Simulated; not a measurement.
# AlF2HS: rigid scan of one bond length in Python

The task is a rigid scan of one bond length, for AlF2HS.

Program: the Python package of the program. Level of theory: r2SCAN0/def2-SVP. These are calculated values, not measurements.

### Step 1. Starting point

Bond lengths: F1–Al2 1.813 Å, Al2–F3 1.789 Å, Al2–S4 2.216 Å, S4–H5 1.360 Å. Angles: F1–Al2–F3 118.8°, F1–Al2–S4 122.2°, F3–Al2–S4 119.0°, Al2–S4–H5 95.9°.

The script holds or builds the structure itself.

### Step 2. The code

scan_alf2hs.py

```python
"""Stretching a bond of AlF2HS, the rest held rigid."""

import dft as az
import matplotlib.pyplot as plt
import numpy as np

GEOMETRY = """
F     0.79100    0.16090    2.01480
Al    0.23600   -0.42470    0.39080
F     1.08780   -1.80460   -0.36460
S    -1.42170    0.54830   -0.71100
H    -0.64320    1.44640   -1.37140
"""

molecule = az.Crystal.molecule()
for line in GEOMETRY.strip().splitlines():
    symbol, *xyz = line.split()
    molecule = molecule.atom(symbol, [float(v) for v in xyz])

symbols = [site.symbol for site in molecule.cartesian_sites]
start = np.array([site.position_ang for site in molecule.cartesian_sites])
axis = (start[3] - start[1]) / np.linalg.norm(start[3] - start[1])
moving = [3, 4]
lengths, energies = [1.95, 2.038, 2.127, 2.216, 2.304, 2.393, 2.481, 2.614], []
for length in lengths:
    xyz = start.copy()
    xyz[moving] += (length - np.linalg.norm(start[3] - start[1])) * axis
    point = az.Crystal.molecule()
    for symbol, place in zip(symbols, xyz):
        point = point.atom(symbol, place.tolist())
    calc = (
        point.calculation()
        .basis(gaussian="def2-SVP")
        .functional("r2scan0")
        .accuracy("medium")
    )
    rep = calc.run().report
    energies.append(rep["free_energy_ev"])
    print(f"r = {length:6.3f} A  E = {energies[-1]:.5f} eV  <S^2> = {abs(rep['mean_field']['state']['spin_squared']):.3f}")

# quartic fit about the minimum
fit = np.polynomial.Polynomial.fit(lengths, np.array(energies) - min(energies), 4).convert()
roots = [r.real for r in fit.deriv().roots() if abs(r.imag) < 1e-9 and fit.deriv(2)(r.real) > 0]
r_e = min(roots, key=lambda r: abs(r - lengths[int(np.argmin(energies))]))
print(f"minimum of the fit at {r_e:.4f} A, force constant {fit.deriv(2)(r_e):.2f} eV/A^2")
plt.figure(figsize=(4.5, 3))
plt.plot(lengths, np.array(energies) - min(energies), "o-")
plt.xlabel("bond length (A)")
plt.ylabel("E - E(min) (eV)")
plt.tight_layout()
plt.savefig("scan.png", dpi=100)
```

### Step 3. The calls as engine input

The package turns the script's settings into the engine's input (first run):

```yaml
crystal:
  periodic: [false, false, false]
  atoms:
    - { symbol: F, position_ang: [0.791, 0.1609, 2.0148] }
    - { symbol: Al, position_ang: [0.236, -0.4247, 0.3908] }
    - { symbol: F, position_ang: [1.0878, -1.8046, -0.3646] }
    - { symbol: S, position_ang: [-1.2230124753334852, 0.43167880104933415, -0.5789411747134187] }
    - { symbol: H, position_ang: [-0.44451247533348526, 1.329778801049334, -1.2393411747134186] }
accuracy: medium
basis:
  gaussian:
    orbitals: def2-SVP
hamiltonian:
  xc: r2scan0
```

### Step 4. Running it

The run is started by

```
$ python scan_alf2hs.py
```

Output:

```text
r =  1.950 A  E = -22871.81513 eV  <S^2> = 0.000
r =  2.038 A  E = -22872.14301 eV  <S^2> = 0.000
r =  2.127 A  E = -22872.27188 eV  <S^2> = 0.000
r =  2.216 A  E = -22872.25670 eV  <S^2> = 0.000
r =  2.304 A  E = -22872.14305 eV  <S^2> = 0.000
r =  2.393 A  E = -22871.96008 eV  <S^2> = 0.000
r =  2.481 A  E = -22871.73474 eV  <S^2> = 0.000
r =  2.614 A  E = -22871.34592 eV  <S^2> = 0.000
minimum of the fit at 2.1593 A, force constant 16.14 eV/A^2
```

Wall time 12 s (1 thread of Intel Xeon 6975P-C (Granite Rapids), shared host); peak memory 0.25 GiB.

### Step 5. Inputs of later runs

The engine's inputs for some of the other runs:

Run 3, against run 1:

```diff
@@ -7,2 +7,2 @@
-    - { symbol: S, position_ang: [-1.2230124753334852, 0.43167880104933415, -0.5789411747134187] }
-    - { symbol: H, position_ang: [-0.44451247533348526, 1.329778801049334, -1.2393411747134186] }
+    - { symbol: S, position_ang: [-1.355445915402217, 0.5094116460676582, -0.6669638351874058] }
+    - { symbol: H, position_ang: [-0.576945915402217, 1.4075116460676582, -1.3273638351874057] }
```

Run 4, against run 1:

```diff
@@ -7,2 +7,2 @@
-    - { symbol: S, position_ang: [-1.2230124753334852, 0.43167880104933415, -0.5789411747134187] }
-    - { symbol: H, position_ang: [-0.44451247533348526, 1.329778801049334, -1.2393411747134186] }
+    - { symbol: S, position_ang: [-1.422036741199489, 0.5484976528847819, -0.7112238170076595] }
+    - { symbol: H, position_ang: [-0.6435367411994891, 1.4465976528847817, -1.3716238170076593] }
```

Run 7, against run 1:

```diff
@@ -7,2 +7,2 @@
-    - { symbol: S, position_ang: [-1.2230124753334852, 0.43167880104933415, -0.5789411747134187] }
-    - { symbol: H, position_ang: [-0.44451247533348526, 1.329778801049334, -1.2393411747134186] }
+    - { symbol: S, position_ang: [-1.6203127955396803, 0.6648773361043067, -0.8430091561353803] }
+    - { symbol: H, position_ang: [-0.8418127955396805, 1.5629773361043064, -1.5034091561353802] }
```

### Step 6. What each run gave

The 8 runs, in the order started:

```tsv
run	distance (Å)	energy from run 3 (eV)	SCF cycles	CPU time (s)
1	1.95	0.4568	17	1.5
2	2.04	0.1289	17	1.5
3	2.13	0.0000	17	1.4
4	2.22	0.0152	16	1.4
5	2.30	0.1288	17	1.4
6	2.39	0.3118	17	1.4
7	2.48	0.5371	17	1.4
8	2.61	0.9260	17	1.4
```

### Step 7. Results

| quantity | value |
| --- | --- |
| bond length at the fit's minimum | 2.1593 Å |
| runs compared | 8 |
| range of energy | 0.926 eV |
| lowest point, distance (Å) | 2.13 |

What this shows: The curve has its lowest point inside the range, at 2.13. The ends stand 0.457 and 0.926 eV above it. These settings explore the input space; basis and method may be short of convergence. The rest of the molecule is held rigid at a force-field or estimated start geometry, and the basis set is modest; single-reference methods fail as a bond breaks.
